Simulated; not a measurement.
# C3CrO3, C2CrO2, CCrO and more: relaxing the atoms and harmonic vibrations

The task, for C3CrO3, C2CrO2, CCrO and more: 11 runs in a chain (relaxing the atoms and harmonic vibrations).

Program: an electronic-structure code. Level of theory: DFT unrestricted PBE, Gaussian basis def2-SVP, and further levels as typed in the inputs. These are calculated values, not measurements.

## (1) The system as given

Bond lengths: Cr1–C2 2.197 Å, Cr1–C3 2.246 Å, Cr1–C4 2.234 Å, C2–O5 1.147 Å, C3–O6 1.170 Å, C4–O7 1.143 Å. Angles: Cr1–C2–O5 175.2°, C2–Cr1–C3 119.2°, C2–Cr1–C4 122.1°, C3–Cr1–C4 118.7°, Cr1–C3–O6 177.3°, Cr1–C4–O7 177.3°.

Structure file:

```xyz
7

Cr    0.0325   -0.0122   -0.0106
C     2.2285    0.0173   -0.0460
C    -1.0901    1.9333    0.0064
C    -1.1300   -1.9193   -0.0412
O     3.3736   -0.0077    0.0227
O    -1.7120    2.9237   -0.0176
O    -1.6892   -2.9155   -0.0220
```

## (2) Relaxing the atoms: C3CrO3, charge +1

Contents of input.yaml:

```yaml
relax:
  f_tol: 0.001
  max_steps: 200
crystal:
  periodic: [false, false, false]
  atoms:
    - { symbol: Cr, position_ang: [0.032487, -0.012235, -0.010563] }
    - { symbol: C, position_ang: [2.228541, 0.017308, -0.046031] }
    - { symbol: C, position_ang: [-1.090129, 1.933319, 0.006381] }
    - { symbol: C, position_ang: [-1.130012, -1.919301, -0.041203] }
    - { symbol: O, position_ang: [3.373552, -0.007681, 0.022675] }
    - { symbol: O, position_ang: [-1.712035, 2.923696, -0.017557] }
    - { symbol: O, position_ang: [-1.689193, -2.915488, -0.022012] }
magnetization:
  spin_polarized: true
  initial_magnetization: 5
total_charge: 1
basis:
  gaussian: { orbitals: def2-SVP }
hamiltonian:
  xc: pbe
scf:
  lower_state_search: light
```

Launch:

```console
> dft run input.yaml --threads 16 --pin off --max-ram 49152MiB --backend cpu --events-out ev --progress --plain --runs-dir out
```

The log of the run, cut to the lines that bear on the results:

```text
Warning: RAYON_NUM_THREADS=16 ignored (pool sized by the plan → 16); use --threads N
[...]
Functional definition: PBE
[...]
1300 factors; their error is unknown
[...]
mean field -37639.51987791 eV, -1383.2268425301 hartree, gradient 1.6e-5 eV, S^2 8.757261; 0 other end points of the search recorded, 0 dependent functions left out
[...]
reference -37639.51992031 eV, -1383.2268440883 hartree; 35, 30 occupied and 80, 85 virtual orbitals, 1300 factors
relax step   1: F+E_penalty+E_count = -37639.51987791 eV  Δ(F+E_penalty+E_count) = +0.000e0 eV  max|allowed force component| = 2.978e0 eV/Å  Δτ_max = 0.0000 Å  (52 SCF iters, accepted)
[...]
relax step   3: F+E_penalty+E_count = -37639.68885521 eV  Δ(F+E_penalty+E_count) = -1.487e-2 eV  max|allowed force component| = 8.983e-2 eV/Å  Δτ_max = 0.0463 Å  (36 SCF iters, accepted)
[...]
relax step   5: F+E_penalty+E_count = -37639.68956293 eV  Δ(F+E_penalty+E_count) = -2.486e-4 eV  max|allowed force component| = 7.628e-4 eV/Å  Δτ_max = 0.0103 Å  (35 SCF iters, accepted)
[...]
relax step   7: F+E_penalty+E_count = -37639.68791902 eV  Δ(F+E_penalty+E_count) = +1.652e-3 eV  max|allowed force component| = 4.841e-1 eV/Å  Δτ_max = 0.0089 Å  (35 SCF iters, rejected (line search))
[...]
relax step   8: F+E_penalty+E_count = -37639.68957314 eV  Δ(F+E_penalty+E_count) = -2.245e-6 eV  max|allowed force component| = 1.442e-4 eV/Å  Δτ_max = 0.0019 Å  (27 SCF iters, accepted)
[...]
relax step   9: F+E_penalty+E_count = -37639.68957346 eV  Δ(F+E_penalty+E_count) = -3.172e-7 eV  max|allowed force component| = 4.643e-4 eV/Å  Δτ_max = 0.0014 Å  (25 SCF iters, accepted)
1300 factors; their error is unknown
[...]
mean field -37639.68957346 eV, -1383.2330787266 hartree, gradient 4.4e-5 eV, S^2 8.757891; 1 other end points of the search recorded, 0 dependent functions left out
[...]
reference -37639.68961299 eV, -1383.2330801795 hartree; 35, 30 occupied and 80, 85 virtual orbitals, 1300 factors
Total energy: -37639.68961299 eV, -1383.2330801795 hartree
Atom 0 at     0.001936     0.002793    -0.015520 Å, force    -0.000005     0.000015     0.000132 eV/Å
Atom 1 at     2.121307     0.001638    -0.008550 Å, force     0.000096     0.000023    -0.000048 eV/Å
Atom 2 at    -1.056808     1.838787    -0.011085 Å, force     0.000196    -0.000464    -0.000128 eV/Å
Atom 3 at    -1.058785    -1.832022    -0.026750 Å, force    -0.000048     0.000020    -0.000088 eV/Å
Atom 4 at     3.259400     0.001036    -0.004813 Å, force    -0.000025    -0.000014     0.000018 eV/Å
Atom 5 at    -1.625402     2.824663    -0.008772 Å, force    -0.000224     0.000441     0.000071 eV/Å
Atom 6 at    -1.628438    -2.817276    -0.032819 Å, force     0.000009    -0.000021     0.000044 eV/Å
Dipole moment:     0.000013     0.000004    -0.000019 e Å
```

Wall time 15 s (16 threads of Intel Xeon at 2.50GHz (Skylake/Cascade Lake), shared host); peak memory 0.27 GiB.

Relaxation path:

| step | energy from step 1 (eV) | largest force component (eV/Å) |
| --- | --- | --- |
| 1 | 0.0000 | 2.9785 |
| 2 | -0.1541 | 0.2457 |
| 3 | -0.1690 | 0.0898 |
| 4 | -0.1694 | 0.0227 |
| 5 | -0.1697 | 0.0008 |
| 6 | -0.1697 | 0.0018 |
| 7 | -0.1680 | 0.4841 |
| 8 | -0.1697 | 0.0001 |
| 9 | -0.1697 | 0.0005 |

Step 1 is the start. Step 7 was tried and not accepted.

Before: Bond lengths: Cr1–C2 2.197 Å, Cr1–C3 2.246 Å, Cr1–C4 2.234 Å, C2–O5 1.147 Å, C3–O6 1.170 Å, C4–O7 1.143 Å. Angles: Cr1–C2–O5 175.2°, C2–Cr1–C3 119.2°, C2–Cr1–C4 122.1°, C3–Cr1–C4 118.7°, Cr1–C3–O6 177.3°, Cr1–C4–O7 177.3°.

After: Bond lengths: Cr1–C2 2.119 Å, Cr1–C3 2.119 Å, Cr1–C4 2.119 Å, C2–O5 1.138 Å, C3–O6 1.138 Å, C4–O7 1.138 Å. Angles: Cr1–C2–O5 180.0°, C2–Cr1–C3 120.0°, C2–Cr1–C4 120.0°, C3–Cr1–C4 120.0°, Cr1–C3–O6 180.0°, Cr1–C4–O7 180.0°.

## (3) Harmonic vibrations

It takes the final geometry of step 2.

Contents of input.yaml:

```yaml
crystal:
  periodic: [false, false, false]
  atoms:
    - { symbol: Cr, position_ang: [0.00193602, 0.00279299, -0.01552024] }
    - { symbol: C, position_ang: [2.12130733, 0.001638, -0.0085502] }
    - { symbol: C, position_ang: [-1.05680797, 1.83878664, -0.0110854] }
    - { symbol: C, position_ang: [-1.05878474, -1.83202245, -0.02675045] }
    - { symbol: O, position_ang: [3.25940022, 0.00103597, -0.00481285] }
    - { symbol: O, position_ang: [-1.62540201, 2.82466297, -0.00877229] }
    - { symbol: O, position_ang: [-1.62843785, -2.81727613, -0.03281858] }
magnetization:
  spin_polarized: true
  initial_magnetization: 5
total_charge: 1
basis:
  gaussian: { orbitals: def2-SVP }
hamiltonian:
  xc: pbe
scf:
  lower_state_search: "off"
phonons: {}
```

Launch:

```console
> dft run input.yaml --threads 16 --pin off --max-ram 49152MiB --backend cpu --events-out ev --progress --plain --runs-dir out
```

The log of the run, cut to the lines that bear on the results:

```text
Warning: RAYON_NUM_THREADS=16 ignored (pool sized by the plan → 16); use --threads N
[...]
Functional definition: PBE
[...]
1300 factors; their error is unknown
[...]
mean field -37639.68957346 eV, -1383.2330787267 hartree, gradient 1.4e-6 eV, S^2 8.757891; 0 other end points of the search recorded, 0 dependent functions left out
[...]
reference -37639.68961300 eV, -1383.2330801796 hartree; 35, 30 occupied and 80, 85 virtual orbitals, 1300 factors
[...]
1300 factors; their error is unknown
[...]
mean field -37639.68954789 eV, -1383.2330777871 hartree, gradient 2.6e-6 eV, S^2 8.757891; 0 other end points of the search recorded, 0 dependent functions left out
[...]
reference -37639.68958743 eV, -1383.2330792400 hartree; 35, 30 occupied and 80, 85 virtual orbitals, 1300 factors
[...]
1300 factors; their error is unknown
[...]
1300 factors; their error is unknown
mean field -37639.68956677 eV, -1383.2330784807 hartree, gradient 2.4e-6 eV, S^2 8.757891; 0 other end points of the search recorded, 0 dependent functions left out
[...]
reference -37639.68960630 eV, -1383.2330799336 hartree; 35, 30 occupied and 80, 85 virtual orbitals, 1300 factors
[...]
1300 factors; their error is unknown
mean field -37639.68947109 eV, -1383.2330749647 hartree, gradient 1.1e-6 eV, S^2 8.757898; 0 other end points of the search recorded, 0 dependent functions left out
[...]
reference -37639.68951061 eV, -1383.2330764172 hartree; 35, 30 occupied and 80, 85 virtual orbitals, 1300 factors
[...]
1300 factors; their error is unknown
[...]
mean field -37639.68947162 eV, -1383.2330749840 hartree, gradient 9.9e-7 eV, S^2 8.757885; 0 other end points of the search recorded, 0 dependent functions left out
[...]
reference -37639.68951116 eV, -1383.2330764374 hartree; 35, 30 occupied and 80, 85 virtual orbitals, 1300 factors
[...]
1300 factors; their error is unknown
```

## (4) The output, continued: c3s-vib

The log, continued, cut to the lines that bear on the results:

```text
mean field -37639.68928825 eV, -1383.2330682456 hartree, gradient 1.4e-6 eV, S^2 8.757902; 0 other end points of the search recorded, 0 dependent functions left out
[...]
reference -37639.68932777 eV, -1383.2330696977 hartree; 35, 30 occupied and 80, 85 virtual orbitals, 1300 factors
[...]
1300 factors; their error is unknown
mean field -37639.68928595 eV, -1383.2330681608 hartree, gradient 1.4e-6 eV, S^2 8.757881; 0 other end points of the search recorded, 0 dependent functions left out
[...]
reference -37639.68932551 eV, -1383.2330696146 hartree; 35, 30 occupied and 80, 85 virtual orbitals, 1300 factors
[...]
1300 factors; their error is unknown
mean field -37639.68956622 eV, -1383.2330784605 hartree, gradient 2.2e-6 eV, S^2 8.757892; 0 other end points of the search recorded, 0 dependent functions left out
[...]
Atom 0 at     0.001936     0.002793    -0.015520 Å, force    -0.000007     0.000018     0.000131 eV/Å
Atom 1 at     2.121307     0.001638    -0.008550 Å, force     0.000096     0.000025    -0.000047 eV/Å
Atom 2 at    -1.056808     1.838787    -0.011085 Å, force     0.000188    -0.000472    -0.000127 eV/Å
Atom 3 at    -1.058785    -1.832022    -0.026750 Å, force    -0.000061     0.000023    -0.000088 eV/Å
Atom 4 at     3.259400     0.001036    -0.004813 Å, force    -0.000025    -0.000016     0.000018 eV/Å
Atom 5 at    -1.625402     2.824663    -0.008772 Å, force    -0.000214     0.000448     0.000070 eV/Å
Atom 6 at    -1.628438    -2.817276    -0.032819 Å, force     0.000023    -0.000025     0.000044 eV/Å
Dipole moment:     0.000013     0.000004    -0.000019 e Å
Vibrations: 42.50 42.63 45.54 238.98 239.41 246.67 251.22 298.61 301.06 301.09 319.59 319.69 2160.47 2160.63 2191.96 cm⁻¹, zero-point energy 0.567851 eV
Checks for a lower state left out: stability, starts, cluster_reference, orbital_swaps, neighbouring_geometries, increment
```

It took 43 s on 16 threads of Intel Xeon at 2.50GHz (Skylake/Cascade Lake), shared host; peak memory 0.23 GiB.

Harmonic frequencies from the force constants, with rigid motions projected out (i: imaginary):

```
mode  cm⁻¹
   1    43
   2    43
   3    46
   4   239
   5   240
   6   247
   7   251
   8   299
   9   301
  10   301
  11   320
  12   320
  13  2161
  14  2161
  15  2193
```

## (5) Relaxing the atoms: C2CrO2

Contents of input.yaml:

```yaml
relax:
  f_tol: 0.001
  max_steps: 200
crystal:
  periodic: [false, false, false]
  atoms:
    - { symbol: Cr, position_ang: [0.032487, -0.012235, -0.010563] }
    - { symbol: C, position_ang: [-0.021459, 0.017308, 2.153969] }
    - { symbol: C, position_ang: [0.034896, -0.015224, -2.193619] }
    - { symbol: O, position_ang: [-0.004987, 0.029242, 3.288797] }
    - { symbol: O, position_ang: [-0.006448, -0.007681, -3.307325] }
magnetization:
  spin_polarized: true
  initial_magnetization: 5
total_charge: 1
basis:
  gaussian: { orbitals: def2-SVP }
hamiltonian:
  xc: pbe
scf:
  lower_state_search: light
```

Launch:

```console
> dft run input.yaml --threads 16 --pin off --max-ram 49152MiB --backend cpu --events-out ev --progress --plain --runs-dir out
```

The log of the run, cut to the lines that bear on the results:

```text
Warning: RAYON_NUM_THREADS=16 ignored (pool sized by the plan → 16); use --threads N
[...]
Functional definition: PBE
[...]
999 factors; their error is unknown
[...]
mean field -34560.96327658 eV, -1270.0919741520 hartree, gradient 1.1e-5 eV, S^2 8.755304; 0 other end points of the search recorded, 0 dependent functions left out
[...]
reference -34560.96332578 eV, -1270.0919759602 hartree; 28, 23 occupied and 59, 64 virtual orbitals, 999 factors
relax step   1: F+E_penalty+E_count = -34560.96327658 eV  Δ(F+E_penalty+E_count) = +0.000e0 eV  max|allowed force component| = 2.968e0 eV/Å  Δτ_max = 0.0000 Å  (33 SCF iters, accepted)
[...]
relax step   3: F+E_penalty+E_count = -34561.00380504 eV  Δ(F+E_penalty+E_count) = -2.380e-3 eV  max|allowed force component| = 4.010e-2 eV/Å  Δτ_max = 0.0180 Å  (34 SCF iters, accepted)
[...]
relax step   9: F+E_penalty+E_count = -34561.00406416 eV  Δ(F+E_penalty+E_count) = -1.154e-8 eV  max|allowed force component| = 5.334e-6 eV/Å  Δτ_max = 0.0000 Å  (21 SCF iters, accepted)
999 factors; their error is unknown
mean field -34561.00406416 eV, -1270.0934730680 hartree, gradient 2.1e-5 eV, S^2 8.755277; 1 other end points of the search recorded, 0 dependent functions left out
[...]
reference -34561.00411293 eV, -1270.0934748603 hartree; 28, 23 occupied and 59, 64 virtual orbitals, 999 factors
Total energy: -34561.00411293 eV, -1270.0934748603 hartree
Atom 0 at     0.006865     0.002302    -0.013749 Å, force     0.000002    -0.000001     0.000001 eV/Å
Atom 1 at    -0.001109     0.015429     2.118793 Å, force    -0.000001     0.000001     0.000005 eV/Å
Atom 2 at     0.014901    -0.010862    -2.146289 Å, force    -0.000001     0.000001     0.000005 eV/Å
Atom 3 at    -0.005351     0.022416     3.254300 Å, force    -0.000000     0.000000    -0.000005 eV/Å
Atom 4 at     0.019183    -0.017874    -3.281796 Å, force    -0.000000     0.000000    -0.000005 eV/Å
Dipole moment:    -0.000016     0.000010     0.000001 e Å
```

It took 9.6 s on 16 threads of Intel Xeon at 2.50GHz (Skylake/Cascade Lake), shared host; peak memory 0.21 GiB.

Step by step:

```
step  energy from step 1 (eV)  largest force component (eV/Å)
   1                   0.0000                          2.9682
   2                  -0.0381                          0.0740
   3                  -0.0405                          0.0401
   4                  -0.0408                          0.0009
   5                  -0.0408                          0.0008
   6                  -0.0408                          0.0019
   7                  -0.0408                          0.0011
   8                  -0.0408                          0.0016
   9                  -0.0408                          0.0000
```

Step 1 is the start.

Before: Bond lengths: Cr1–C2 2.165 Å, Cr1–C3 2.183 Å, C2–O4 1.135 Å, C3–O5 1.114 Å. Angles: Cr1–C2–O4 177.7°, C2–Cr1–C3 178.5°, Cr1–C3–O5 177.8°.

After: Bond lengths: Cr1–C2 2.133 Å, Cr1–C3 2.133 Å, C2–O4 1.136 Å, C3–O5 1.136 Å. Angles: Cr1–C2–O4 180.0°, C2–Cr1–C3 180.0°, Cr1–C3–O5 180.0°.

## (6) Harmonic vibrations

It takes the final geometry of step 5.

Contents of input.yaml:

```yaml
crystal:
  periodic: [false, false, false]
  atoms:
    - { symbol: Cr, position_ang: [0.00686518, 0.00230216, -0.01374869] }
    - { symbol: C, position_ang: [-0.00110931, 0.01542886, 2.11879265] }
    - { symbol: C, position_ang: [0.01490071, -0.01086236, -2.14628897] }
    - { symbol: O, position_ang: [-0.00535069, 0.02241581, 3.25429973] }
    - { symbol: O, position_ang: [0.01918311, -0.01787447, -3.28179572] }
magnetization:
  spin_polarized: true
  initial_magnetization: 5
total_charge: 1
basis:
  gaussian: { orbitals: def2-SVP }
hamiltonian:
  xc: pbe
scf:
  lower_state_search: "off"
phonons: {}
```

Launch:

```console
> dft run input.yaml --threads 16 --pin off --max-ram 49152MiB --backend cpu --events-out ev --progress --plain --runs-dir out
```

The log of the run, cut to the lines that bear on the results:

```text
Warning: RAYON_NUM_THREADS=16 ignored (pool sized by the plan → 16); use --threads N
[...]
Functional definition: PBE
[...]
999 factors; their error is unknown
[...]
mean field -34561.00406416 eV, -1270.0934730680 hartree, gradient 1.3e-6 eV, S^2 8.755277; 0 other end points of the search recorded, 0 dependent functions left out
[...]
reference -34561.00411293 eV, -1270.0934748603 hartree; 28, 23 occupied and 59, 64 virtual orbitals, 999 factors
[...]
999 factors; their error is unknown
mean field -34561.00406136 eV, -1270.0934729652 hartree, gradient 1.9e-6 eV, S^2 8.755277; 0 other end points of the search recorded, 0 dependent functions left out
[...]
reference -34561.00411013 eV, -1270.0934747574 hartree; 28, 23 occupied and 59, 64 virtual orbitals, 999 factors
[...]
999 factors; their error is unknown
[...]
reference -34561.00373081 eV, -1270.0934608177 hartree; 28, 23 occupied and 59, 64 virtual orbitals, 999 factors
Total energy: -34561.00411293 eV, -1270.0934748603 hartree
Atom 0 at     0.006865     0.002302    -0.013749 Å, force     0.000002    -0.000001     0.000000 eV/Å
Atom 1 at    -0.001109     0.015429     2.118793 Å, force    -0.000000     0.000000    -0.000001 eV/Å
Atom 2 at     0.014901    -0.010862    -2.146289 Å, force    -0.000000     0.000000     0.000001 eV/Å
Atom 3 at    -0.005351     0.022416     3.254300 Å, force    -0.000001     0.000001     0.000000 eV/Å
Atom 4 at     0.019183    -0.017874    -3.281796 Å, force    -0.000001     0.000001    -0.000000 eV/Å
Dipole moment:    -0.000016     0.000010    -0.000000 e Å
Vibrations: 23.66 23.66 252.24 252.24 261.93 282.83 282.83 303.23 2177.66 2212.06 cm⁻¹, zero-point energy 0.376437 eV
Checks for a lower state left out: stability, starts, cluster_reference, orbital_swaps, neighbouring_geometries, increment
```

It took 12 s on 16 threads of Intel Xeon at 2.50GHz (Skylake/Cascade Lake), shared host; peak memory 0.17 GiB.

Harmonic frequencies from the force constants, with rigid motions projected out (i: imaginary):

```
mode  cm⁻¹
   1    24
   2    24
   3   252
   4   252
   5   262
   6   283
   7   283
   8   303
   9  2178
  10  2213
```

## (7) Relaxing the atoms

Contents of input.yaml:

```yaml
relax:
  f_tol: 0.001
  max_steps: 200
crystal:
  periodic: [false, false, false]
  atoms:
    - { symbol: Cr, position_ang: [0.032487, -0.012235, -0.010563] }
    - { symbol: C, position_ang: [-0.021459, 0.017308, 1.953969] }
    - { symbol: C, position_ang: [1.996058, -0.015224, 0.398613] }
    - { symbol: O, position_ang: [-0.004987, 0.029242, 3.088797] }
    - { symbol: O, position_ang: [3.062769, -0.007681, 0.636519] }
magnetization:
  spin_polarized: true
  initial_magnetization: 3
total_charge: 1
basis:
  gaussian: { orbitals: def2-SVP }
hamiltonian:
  xc: pbe
scf:
  lower_state_search: light
```

Launch:

```console
> dft run input.yaml --threads 16 --pin off --max-ram 49152MiB --backend cpu --events-out ev --progress --plain --runs-dir out
```

The log of the run, cut to the lines that bear on the results:

```text
Warning: RAYON_NUM_THREADS=16 ignored (pool sized by the plan → 16); use --threads N
[...]
Functional definition: PBE
[...]
999 factors; their error is unknown
[...]
mean field -34559.87963434 eV, -1270.0521510344 hartree, gradient 1.4e-5 eV, S^2 3.832984; 10 other end points of the search recorded, 0 dependent functions left out
[...]
reference -34559.87966612 eV, -1270.0521522021 hartree; 27, 24 occupied and 60, 63 virtual orbitals, 999 factors
relax step   1: F+E_penalty+E_count = -34559.87963434 eV  Δ(F+E_penalty+E_count) = +0.000e0 eV  max|allowed force component| = 7.761e0 eV/Å  Δτ_max = 0.0000 Å  (225 SCF iters, accepted)
[...]
relax step   7: F+E_penalty+E_count = -34560.23832720 eV  Δ(F+E_penalty+E_count) = -1.248e-5 eV  max|allowed force component| = 1.358e-3 eV/Å  Δτ_max = 0.0009 Å  (31 SCF iters, accepted)
[...]
relax step   8: F+E_penalty+E_count = -34560.23832730 eV  Δ(F+E_penalty+E_count) = -9.735e-8 eV  max|allowed force component| = 5.746e-5 eV/Å  Δτ_max = 0.0001 Å  (28 SCF iters, accepted)
999 factors; their error is unknown
[...]
mean field -34560.23832730 eV, -1270.0653327572 hartree, gradient 1.3e-5 eV, S^2 3.815918; 9 other end points of the search recorded, 0 dependent functions left out
[...]
reference -34560.23835726 eV, -1270.0653338585 hartree; 27, 24 occupied and 60, 63 virtual orbitals, 999 factors
Total energy: -34560.23835726 eV, -1270.0653338585 hartree
Atom 0 at     0.138790    -0.011382     0.110163 Å, force     0.000018    -0.000013     0.000005 eV/Å
Atom 1 at    -0.073790     0.015669     2.001264 Å, force    -0.000010    -0.000022    -0.000009 eV/Å
Atom 2 at     2.028565    -0.012224     0.335852 Å, force    -0.000011     0.000057    -0.000005 eV/Å
Atom 3 at    -0.196368     0.031971     3.142475 Å, force     0.000008     0.000014     0.000004 eV/Å
Atom 4 at     3.167672    -0.012624     0.477581 Å, force    -0.000005    -0.000036     0.000004 eV/Å
Dipole moment:    -0.615315    -0.009618    -0.776589 e Å
```

It took 14 s on 16 threads of Intel Xeon at 2.50GHz (Skylake/Cascade Lake), shared host; peak memory 0.27 GiB.

Relaxation path:

| step | E - E(step 1) (eV) | largest force component (eV/Å) |
| --- | --- | --- |
| 1 | 0.0000 | 7.7606 |
| 2 | -0.3176 | 0.4341 |
| 3 | -0.3489 | 0.2198 |
| 4 | -0.3573 | 0.1537 |
| 5 | -0.3585 | 0.0920 |
| 6 | -0.3587 | 0.0145 |
| 7 | -0.3587 | 0.0014 |
| 8 | -0.3587 | 0.0001 |

Step 1 is the start.

Before: Bond lengths: Cr1–C2 1.965 Å, Cr1–C3 2.006 Å, C2–O4 1.135 Å, C3–O5 1.093 Å. Angles: Cr1–C2–O4 177.6°, C2–Cr1–C3 79.8°, Cr1–C3–O5 179.1°.

After: Bond lengths: Cr1–C2 1.903 Å, Cr1–C3 1.903 Å, C2–O4 1.148 Å, C3–O5 1.148 Å. Angles: Cr1–C2–O4 179.7°, C2–Cr1–C3 89.6°, Cr1–C3–O5 179.7°.

[end of part 1 of 2]
